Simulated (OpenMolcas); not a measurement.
# A workflow on YCl3 (SMILES [Cl][Y]([Cl])[Cl])

We compute a single-point energy (HF/ANO-R0), then the energy (CASSCF(6,6)/ANO-R1), then a single-point energy (CASPT2(6,6)/ANO-R1) of YCl3. 

The results are computed with OpenMolcas 26.06.

## (1) The structure to begin with

YCl3: 4 atoms, total charge 0, spin state singlet. As SMILES, `[Cl][Y]([Cl])[Cl]`. The coordinates come from a PBE0-D4/def2-TZVP relaxation.

Bond lengths: Cl1–Y2 2.434 Å, Y2–Cl3 2.434 Å, Y2–Cl4 2.434 Å. Angles: Cl1–Y2–Cl3 120.0°, Cl1–Y2–Cl4 120.0°, Cl3–Y2–Cl4 120.0°.

## (2) The energy at HF/ANO-R0 (sfX2C) (run 1)

File mol.xyz:

```xyz
4

Cl    -1.812390    -0.992790     1.286260
Y     -0.000090    -0.000010     0.000190
Cl     2.291710    -0.738640     0.355530
Cl    -0.479250     1.731440    -1.641970
```

File step1.inp:

```
* Cl3Y Hartree-Fock

&GATEWAY
  COORD
  mol.xyz
  BASIS
  ANO-R0
  GROUP
  NoSym

&SEWARD

&SCF
  PRORBITALS
  0
```

Command:

```console
$ export MOLCAS_MEM=1860
$ pymolcas step1.inp > step1.log
```

What it wrote, cut to the lines that bear on the results:

```text
--- Start Module: gateway ---
[...]
--- Stop Module: gateway /rc=_RC_ALL_IS_WELL_ ---
--- Start Module: seward ---
[...]
      Basis functions           51
--- Stop Module: seward /rc=_RC_ALL_IS_WELL_ ---
[...]
--- Start Module: scf ---
[...]
       Convergence after   9 Iterations
[...]
::    Total SCF energy                              -4765.8647606819
[...]
      Total spin, S                                     0.0000000000
[...]
      Total electronic charge=   90.000000
      Total            charge=   -0.000000
[...]
      Dipole Moment (debye):
      Origin of the operator (angstrom)=   -0.0000   -0.0000    0.0001
                   X= -7.2736E-04               Y=  1.4564E-04               Z=  1.8795E-03           Total=  2.0206E-03
      Quadrupole Moment (debye*angstrom):
[...]
--- Stop Module: scf /rc=_RC_ALL_IS_WELL_ ---
[...]
```

Run time: 5.4 s. Hardware: 1 thread of Arm Neoverse V1, shared host; peak memory 0.41 GiB.

## (3) The energy at CASSCF(6,6)/ANO-R1 (sfX2C, RICD fitting) (run 2)

mol.xyz is that of step 2.

File step2.input:

```
* Cl3Y CASSCF
>>> EXPORT MOLCAS_PRINT=2

&GATEWAY
 Coord = mol.xyz
 Basis = ANO-R0
 Group = NoSym

&SEWARD

&RASSCF
 FileOrb = $CurrDir/step1.ScfOrb
 Spin = 1
 Nactel = 6 0 0
 Inactive = 42
 Ras2 = 6
 OrbListing = Nothing
>>> COPY $Project.RunFile RUNFIL1
>>> COPY $Project.RasOrb INPORB

&GATEWAY
 Coord = mol.xyz
 Basis = ANO-R1
 Group = NoSym
 RICD

&SEWARD
>>> COPY $Project.RunFile RUNFIL2

&EXPBAS

&RASSCF
 FileOrb = $Project.ExpOrb
 Spin = 1
 Nactel = 6 0 0
 Inactive = 42
 Ras2 = 6
 OrbListing = Nothing
```

Command:

```console
$ export MOLCAS_MEM=1860
$ pymolcas step2.input > step2.log
```

What it wrote, cut to the lines that bear on the results:

```text
--- Start Module: gateway ---
[...]
--- Stop Module: gateway /rc=_RC_ALL_IS_WELL_ ---
[...]
      Basis functions           51
[...]
      Number of active orbitals                  6
[...]
      Spin quantum number                      0.0
[...]
      Active orbitals                            6
[...]
      Number of CSFs                           175
[...]
      Number of root(s) required                 1
[...]
      Convergence after 41 iterations
[...]
      printout of CI-coefficients larger than  0.05 for root  1
      energy=   -4765.886169
      conf/sym  111111     Coeff  Weight
             1  222000  -0.99578 0.99157
      Natural orbitals and occupation numbers for root  1
      sym 1:   1.995732   1.991623   1.995732   0.006293   0.005310   0.005310
      ************************************************************************************************************************
      *                                                    Final results                                                     *
[...]
::    RASSCF root number  1 Total energy:  -4765.88616874
[...]
      Basis functions           93
[...]
--- Start Module: expbas ---
[...]
--- Stop Module: expbas /rc=_RC_ALL_IS_WELL_ ---
--- Start Module: rasscf ---
[...]
      Convergence after 10 iterations
[...]
      Natural orbitals and occupation numbers for root  1
      sym 1:   1.990959   1.982985   1.990959   0.012233   0.011432   0.011432
      ************************************************************************************************************************
      *                                                    Final results                                                     *
[...]
::    RASSCF root number  1 Total energy:  -4766.16074464
[...]
      Total electronic charge=   90.000000
      Total            charge=   -0.000000
[...]
      Dipole Moment (debye):
      Origin of the operator (angstrom)=   -0.0000   -0.0000    0.0001
                   X= -8.2638E-04               Y= -8.9661E-06               Z=  1.8882E-03           Total=  2.0611E-03
      Quadrupole Moment (debye*angstrom):
[...]
--- Stop Module: rasscf /rc=_RC_ALL_IS_WELL_ ---
[...]
```

Run time: 24 s. Hardware: 1 thread of Arm Neoverse V1, shared host; peak memory 0.41 GiB.

## (4) The energy at CASPT2(6,6)/ANO-R1 (sfX2C, RICD fitting, ipea shift 0.25 Eh, pt2 variant SS) (run 3)

mol.xyz is that of step 3.

File step3.input:

```
* Cl3Y CASPT2
>>> EXPORT MOLCAS_PRINT=2

&GATEWAY
 Coord=mol.xyz
 Basis=ANO-R1
 Group=NoSym
 RICD

&SEWARD

&RASSCF
 FileOrb=$CurrDir/step2.RasOrb
 Spin=1
 Nactel=6 0 0
 Inactive=42
 Ras2=6
 OrbListing=Nothing

&CASPT2
 Imaginary=0.2
```

Command:

```console
$ export MOLCAS_MEM=1860
$ pymolcas step3.input > step3.log
```

What it wrote, cut to the lines that bear on the results:

```text
--- Start Module: gateway ---
[...]
--- Stop Module: gateway /rc=_RC_ALL_IS_WELL_ ---
[...]
      Basis functions           93
[...]
--- Start Module: rasscf ---
[...]
      Number of active orbitals                  6
[...]
      Spin quantum number                      0.0
[...]
      Active orbitals                            6
[...]
      Number of CSFs                           175
[...]
      Number of root(s) required                 1
[...]
      Convergence after  4 iterations
[...]
      printout of CI-coefficients larger than  0.05 for root  1
      energy=   -4766.160745
      conf/sym  111111     Coeff  Weight
             1  222000  -0.99126 0.98259
            47  2uudd0   0.05599 0.00313
            54  uu2d0d  -0.05599 0.00314
      Natural orbitals and occupation numbers for root  1
      sym 1:   1.990959   1.982985   1.990959   0.012233   0.011432   0.011432
      ************************************************************************************************************************
      *                                                    Final results                                                     *
[...]
::    RASSCF root number  1 Total energy:  -4766.16074464
[...]
      Total electronic charge=   90.000000
      Total            charge=   -0.000000
[...]
      Dipole Moment (debye):
      Origin of the operator (angstrom)=   -0.0000   -0.0000    0.0001
                   X= -8.2663E-04               Y= -9.0840E-06               Z=  1.8884E-03           Total=  2.0614E-03
      Quadrupole Moment (debye*angstrom):
[...]
--- Stop Module: rasscf /rc=_RC_ALL_IS_WELL_ ---
[...]
--- Start Module: caspt2 ---
[...]
      E2 (Variational):          -0.5452472412
      Total energy:           -4766.7059918813
[...]
      Reference weight:           0.82042
[...]
::    CASPT2 Root  1     Total energy:  -4766.70599188
[...]
--- Stop Module: caspt2 /rc=_RC_ALL_IS_WELL_ ---
[...]
```

Run time: 17 s. Hardware: 1 thread of Arm Neoverse V1, shared host; peak memory 0.25 GiB.

## (5) Summary of results

| quantity | value |
| --- | --- |
| run 1, HF/ANO-R0: total energy | -4765.86476 Eh |
| run 1, HF/ANO-R0: dipole moment | 0.00 D |
| run 1, HF/ANO-R0: HOMO energy | -10.23 eV |
| run 1, HF/ANO-R0: LUMO energy | 0.21 eV |
| run 1, HF/ANO-R0: HOMO–LUMO gap | 10.44 eV |
| run 2, CASSCF(6,6)/ANO-R1: total energy | -4766.16074 Eh |
| run 2, CASSCF(6,6)/ANO-R1: dipole moment (CASSCF density) | 0.00 D |
| run 3, CASPT2(6,6)/ANO-R1: total energy | -4766.70599 Eh |
| run 3, CASPT2(6,6)/ANO-R1: dipole moment (CASSCF density) | 0.00 D |

In words: Mulliken charges (run 1, HF/ANO-R0) run from -0.48 on Cl1 to +1.45 on Y2. Mulliken charges (run 3, CASPT2(6,6)/ANO-R1) of the CASSCF density run from -0.38 on Cl1 to +1.14 on Y2.
